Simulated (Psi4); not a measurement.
**HF/STO-3G run of ZrO2 (zirconia)**

What is the vertical singlet–triplet gap of ZrO2 (zirconia) at HF/STO-3G? 

Program for the calculation: Psi4 1.11.

1 further run of the same task is left out (set aside as unsound or not needed).

**1. The structure to begin with**

The species is ZrO2 (3 atoms), meant as a singlet with charge 0. As SMILES, `[O]=[Zr]=[O]`. The shape is that of a PBE0-D4/def2-TZVP optimisation.

Bond lengths: O1–Zr2 1.761 Å, Zr2–O3 1.761 Å. Angles: O1–Zr2–O3 107.9°.

**2. The energy at HF/STO-3G**

Contents of o2zr_ase.py:

```python
import numpy as np
from ase.calculators.psi4 import Psi4
from ase import Atoms

a = Atoms(['O', 'Zr', 'O'], positions=[
    [0.654500, 1.252500, 0.388400],
    [0.348500, -0.481700, 0.351800],
    [-1.003000, -0.770800, -0.740100],
])
calc = Psi4(atoms=a, method='scf', basis='STO-3G', memory='1600MB', num_threads=1, charge=0, multiplicity=1, label='calc')
calc.psi4.set_options({'puream': True, 'e_convergence': 1e-09, 'd_convergence': 1e-08, 'scf_type': 'pk'})
a.calc = calc

print(f'energy: {a.get_potential_energy():.6f} eV')
```

Launch:

```
$ python o2zr_ase.py
```

calc.dat:

```text
[...]
  Running in c1 symmetry.
[...]
  Nuclear repulsion =  204.168217781617955
[...]
  Multiplicity = 1
[...]
  Nalpha       = 28
  Nbeta        = 28
[...]
    Number of basis functions: 37
[...]
   @RHF iter   1: -3650.20227709218716   -1.79117e+00   2.01716e-02 DIIS/ADIIS
[...]
   @RHF iter  13: -3650.71644424088981   -4.09273e-12   9.08543e-09 DIIS
[...]
    Orbital Energies [Eh]
    ---------------------
    Doubly Occupied:
       1A   -643.561368     2A    -89.144854     3A    -82.773763
       4A    -82.773410     5A    -82.773185     6A    -20.125972
       7A    -20.125728     8A    -15.379955     9A    -12.762648
      10A    -12.761980    11A    -12.759635    12A     -6.830271
      13A     -6.830065    14A     -6.828677    15A     -6.827917
      16A     -6.826934    17A     -2.356316    18A     -1.543589
      19A     -1.524576    20A     -1.503686    21A     -1.021857
      22A     -1.005134    23A     -0.357238    24A     -0.297930
      25A     -0.285861    26A     -0.271268    27A     -0.256943
      28A     -0.228448
[...]
  @RHF Final Energy: -3650.71644424088981
   => Energetics <=
    Nuclear Repulsion Energy =            204.1682177816179546
    One-Electron Energy =               -5470.2909066904703650
    Two-Electron Energy =                1615.4062446679624827
    Total Energy =                      -3650.7164442408893592
[...]
 Multipole Moments:
 ------------------------------------------------------------------------------------
     Multipole            Electronic (a.u.)      Nuclear  (a.u.)        Total (a.u.)
 ------------------------------------------------------------------------------------
 L = 1.  Multiply by 2.5417464519 to convert [e a0] to [Debye]
 Dipole X            :          2.6973588           -1.2876072            1.4097516
 Dipole Y            :         -3.7283127            1.7797428           -1.9485699
 Dipole Z            :          2.7226422           -1.2996766            1.4229657
 Magnitude           :                                                    2.7944867
[...]
```

Standard output:

```text
energy: -99341.054430 eV
```

It took 4.5 s on 1 thread of Intel Xeon Platinum 8259CL at 2.50GHz (Skylake/Cascade Lake), shared host; peak memory 0.19 GiB.

**3. The triplet: energy and gradient at UHF/STO-3G**

Contents of o2zr.json:

```json
{
 "schema_name": "qcschema_input",
 "schema_version": 1,
 "molecule": {
  "schema_name": "qcschema_molecule",
  "schema_version": 2,
  "symbols": ["O", "Zr", "O"],
  "geometry": [1.23682575, 2.36688197, 0.73396963, 0.65856955, -0.91028107, 0.66480565, -1.8953953, -1.4566009, -1.3985863],
  "molecular_charge": 0,
  "molecular_multiplicity": 3,
  "fix_symmetry": "c1"
 },
 "driver": "gradient",
 "model": {
  "method": "scf",
  "basis": "STO-3G"
 },
 "keywords": {
  "reference": "uhf",
  "puream": true,
  "e_convergence": 1e-09,
  "d_convergence": 1e-08,
  "scf_type": "pk",
  "maxiter": 100,
  "scf_properties": ["MAYER_INDICES", "QUADRUPOLE", "WIBERG_LOWDIN_INDICES"]
 }
}
```

Launch:

```
$ psi4 --qcschema o2zr.json -n 1 --memory 1600MB
```

stdout:

```text
[...]
  Running in c1 symmetry.
[...]
  Nuclear repulsion =  204.168218219354600
[...]
  Multiplicity = 3
[...]
  Nalpha       = 29
  Nbeta        = 27
[...]
    Number of basis functions: 37
[...]
   @UHF iter   1: -3650.44713900572060   -2.03603e+00   1.34050e-02 DIIS/ADIIS
[...]
   @UHF iter  20: -3650.69929068106785   -4.54747e-12   9.97363e-09 DIIS
[...]
   @S^2 Observed:                2.202890781E+00
[...]
    Orbital Energies [Eh]
    ---------------------
    Alpha Occupied:
       1A   -643.529658     2A    -89.116804     3A    -82.743625
       4A    -82.743332     5A    -82.743171     6A    -20.225695
       7A    -20.225442     8A    -15.356216     9A    -12.736002
      10A    -12.735827    11A    -12.732675    12A     -6.802792
      13A     -6.802395    14A     -6.800970    15A     -6.800830
      16A     -6.800520    17A     -2.341361    18A     -1.551443
      19A     -1.517955    20A     -1.476115    21A     -1.133773
      22A     -1.113958    23A     -0.488320    24A     -0.407864
      25A     -0.385494    26A     -0.382851    27A     -0.364167
      28A     -0.363159    29A     -0.124444
    Alpha Virtual:
[...]
  @UHF Final Energy: -3650.69929068106785
   => Energetics <=
    Nuclear Repulsion Energy =            204.1682182193545998
    One-Electron Energy =               -5469.9866139579280571
    Two-Electron Energy =                1615.1191050575055215
    Total Energy =                      -3650.6992906810683053
  UHF NO Occupations:
  HONO-2 :   27  A 1.8976303
  HONO-1 :   28  A 1.0000000
[...]
 Multipole Moments:
 ------------------------------------------------------------------------------------
     Multipole            Electronic (a.u.)      Nuclear  (a.u.)        Total (a.u.)
 ------------------------------------------------------------------------------------
 L = 1.  Multiply by 2.5417464519 to convert [e a0] to [Debye]
 Dipole X            :          3.3298022           -1.8213616            1.5084406
 Dipole Y            :         -3.2688322            1.7880765           -1.4807557
 Dipole Z            :         -0.0000000            0.0000000           -0.0000000
 Magnitude           :                                                    2.1137716
 L = 2.  Multiply by 1.3450342976 to convert [e a0^2] to [Debye ang]
 Quadrupole XX       :       -103.6675494           79.2600687          -24.4074807
 Quadrupole XY       :        -38.9769660           35.9796969           -2.9972691
[...]
  -Total Gradient:
     Atom            X                  Y                   Z
    ------   -----------------  -----------------  -----------------
       1       -0.015370326231    -0.159333908204     0.000000000000
       2       -0.143653918683     0.141025833072    -0.000000000000
       3        0.159024244934     0.018308075131    -0.000000000000
[...]
```

The result, in JSON:

```text
{
 "driver": "gradient",
 "model": {
  "method": "scf",
  "basis": "STO-3G"
 },
 "success": true,
 "return_result": [-0.015370326230746092, -0.1593339082039364, 7.535658272239143e-15, -0.14365391868269428, 0.14102583307174033, -3.854082476360348e-15, 0.15902424493410894, 0.018308075130568202, -3.6815757958831354e-15],
 "properties": {
  "calcinfo_nbasis": 37,
  "calcinfo_nmo": 37,
  "calcinfo_nalpha": 29,
  "calcinfo_nbeta": 27,
  "calcinfo_natom": 3,
  "nuclear_repulsion_energy": 204.1682182193546,
  "return_energy": -3650.699290681068,
  "return_gradient": [-0.015370326230746092, -0.1593339082039364, 7.535658272239143e-15, -0.14365391868269428, 0.14102583307174033, -3.854082476360348e-15, 0.15902424493410894, 0.018308075130568202, -3.6815757958831354e-15],
  "scf_one_electron_energy": -5469.986613957928,
  "scf_two_electron_energy": 1615.1191050575055,
  "scf_dipole_moment": [1.5084405737948607, -1.4807557151367607, -5.6404303081524754e-14],
  "scf_total_energy": -3650.699290681068,
  "scf_total_gradient": [-0.015370326230746092, -0.1593339082039364, 7.535658272239143e-15, -0.14365391868269428, 0.14102583307174033, -3.854082476360348e-15, 0.15902424493410894, 0.018308075130568202, -3.6815757958831354e-15],
  "scf_iterations": 20
 }
}
```

Wall time 4.8 s (1 thread of Intel Xeon Platinum 8259CL at 2.50GHz (Skylake/Cascade Lake), shared host); peak memory 0.19 GiB.

**4. Results**

Level: HF/STO-3G.

```
                                        quantity           value
                           singlet: total energy  -3650.71644 Eh
                          singlet: dipole moment          7.10 D
                            singlet: HOMO energy        -6.22 eV
                            singlet: LUMO energy         4.99 eV
                          singlet: HOMO–LUMO gap        11.20 eV
                           triplet: total energy  -3650.69929 Eh
                          triplet: dipole moment          5.37 D
     triplet: HOMO energy (highest over α and β)        -3.39 eV
      triplet: LUMO energy (lowest over α and β)         6.10 eV
                                   triplet: ⟨S²⟩           2.203
               triplet: largest force on an atom     10.352 eV/Å
vertical energy of the triplet above the singlet        0.467 eV
```

At this shape the triplet lies 0.47 eV (45.0 kJ/mol) above the singlet. In a minimal basis such a difference can be off by several eV, whatever the method. Relativity is left out (singlet) although the molecule holds a heavy atom. ⟨S²⟩ (triplet) is 2.20 where a pure triplet has 2.00: the reference is spin-contaminated. Relativity is left out (triplet) although the molecule holds a heavy atom.
